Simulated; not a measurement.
**HfTeSe: a trial structure relaxed**

The task: take a trial cell of HfTeSe to zero force and stress.

Computed with an electronic-structure code (DFT PBE, scalar-relativistic, plane waves, PAW, unless a step's input says otherwise).

## (1) Starting point

The structure is hexagonal, space group P6_3/mmc (No. 194). Conventional cell: a = 4.807 Å, b = 4.807 Å, c = 8.249 Å, α = 90.00°, β = 90.00°, γ = 120.00°. Hf (site symmetry -3m) is surrounded by 6 Te at 3.46 Å and 6 Se at 3.46 Å. Te (site symmetry -6m2) is surrounded by 3 Se at 2.78 Å and 6 Hf at 3.46 Å. Around Se (site symmetry -6m2) lie 3 Te at 2.78 Å and 6 Hf at 3.46 Å.

Coordinates:

```cif
data_structure
_symmetry_space_group_name_H-M 'P6_3/mmc'
_symmetry_Int_Tables_number 194
_cell_length_a 4.8065
_cell_length_b 4.8065
_cell_length_c 8.2486
_cell_angle_alpha 90.000
_cell_angle_beta 90.000
_cell_angle_gamma 120.000
_cell_volume 165.03
loop_
_atom_site_label
_atom_site_type_symbol
_atom_site_symmetry_multiplicity
_atom_site_Wyckoff_symbol
_atom_site_fract_x
_atom_site_fract_y
_atom_site_fract_z
_atom_site_occupancy
Hf1 Hf 2 a 0.00000 0.00000 0.00000 1
Te1 Te 2 d 0.33333 0.66667 0.75000 1
Se1 Se 2 c 0.33333 0.66667 0.25000 1
```

The cell is invented: species swapped into a database cell of CeCuSn (P6_3/mmc, No. 194), with Hf on the Ce sites, Se on the Cu sites and Te on the Sn sites. Lengths come from tabulated atomic sizes and are only a guess.

## (2) A first look at the guess

File input.yaml:

```yaml
crystal:
  lattice:
    - [4.80653514, 0.0, 0.0]
    - [-2.40326757, 4.16258154, 0.0]
    - [0.0, 0.0, 8.24861379]
  atoms:
    - { symbol: Hf, position: [0.0, 0.0, 0.0] }
    - { symbol: Hf, position: [0.0, 0.0, 0.5] }
    - { symbol: Te, position: [0.33333333, 0.66666667, 0.75] }
    - { symbol: Te, position: [0.66666667, 0.33333333, 0.25] }
    - { symbol: Se, position: [0.33333333, 0.66666667, 0.25] }
    - { symbol: Se, position: [0.66666667, 0.33333333, 0.75] }
basis:
  ecutwfc: 420
kpoints:
  mp_grid: { grid: [6, 6, 2] }
hamiltonian:
  xc: pbe
scf:
  occupations: { method: gaussian, width: 0.1 }
  lower_state_search: "off"
output:
  forces: true
  stress: true
  eigenvalues: true
```

On the command line:

```bash
$ dft run input.yaml --threads 1 --pin off --max-ram 2560MiB --backend cpu --events-out ev --progress --plain --runs-dir out
```

Output (excerpt; [...] marks lines left out):

```text
Warning: RAYON_NUM_THREADS=1 ignored (pool sized by the plan → 1); use --threads N
[...]
Pseudopotentials: kind: paw
Pseudopotential: Hf, paw, valence charge 26, recommended cutoff 420 eV (normal), Hf.paw
Pseudopotential: Te, paw, valence charge 16, recommended cutoff 420 eV (normal), Te.paw
Pseudopotential: Se, paw, valence charge 16, recommended cutoff 420 eV (normal), Se.paw
Functional definition: PBE
[...]
Crystal: 6 atoms, lattice volume = 165.035 Å³
Basis set: ecut = 420 eV, 3171 PW (Γ), exchange–correlation on 72×72×120 points (8 copies of the dense FFT grid, shifted against one another)
Bands: 70, of which v1, the nominal top of the filled ones, is band 58 counted from 1 (57 counted from 0)
[...]
SCF converged after 8 iterations
Free energy (F): -56337.110251 eV
[...]
E sigma→0 (E₀):  -56337.094792 eV
Entropy (-TS):   -0.030918 eV (-5.153 meV/atom)
Fermi energy:    12.405211 eV
[...]
--- Forces (eV/Å), atoms counted from 1 ---
  atom   1  Hf     0.00000000    -0.00000000     0.00000000
  atom   2  Hf    -0.00000000     0.00000000     0.00000000
  atom   3  Te    -0.00000000     0.00000000     0.00000000
  atom   4  Te    -0.00000000    -0.00000000     0.00000000
  atom   5  Se    -0.00000000    -0.00000000     0.00000000
  atom   6  Se    -0.00000000     0.00000000     0.00000000
[...]
--- Stress (GPa, compression-positive) ---
        1.924150      -0.000000       0.000000
       -0.000000       1.924150       0.000000
        0.000000       0.000000     -17.273638
  P = ⅓ Tr σ = -4.4751 GPa (-44.751 kbar)
--- Band table (eV; the first three rows and the last of 14) ---
[...]
```

Wall time 16 s (1 thread of Intel Xeon at 2.50GHz (Skylake/Cascade Lake), shared host); peak memory 0.53 GiB.

The probe gives pressure -4.5 GPa, largest force 0.00 eV/Å, gap on this mesh none (metal). A guess like this is first relaxed loosely on the coarse mesh.

(Part 1 of 4 ends here.)
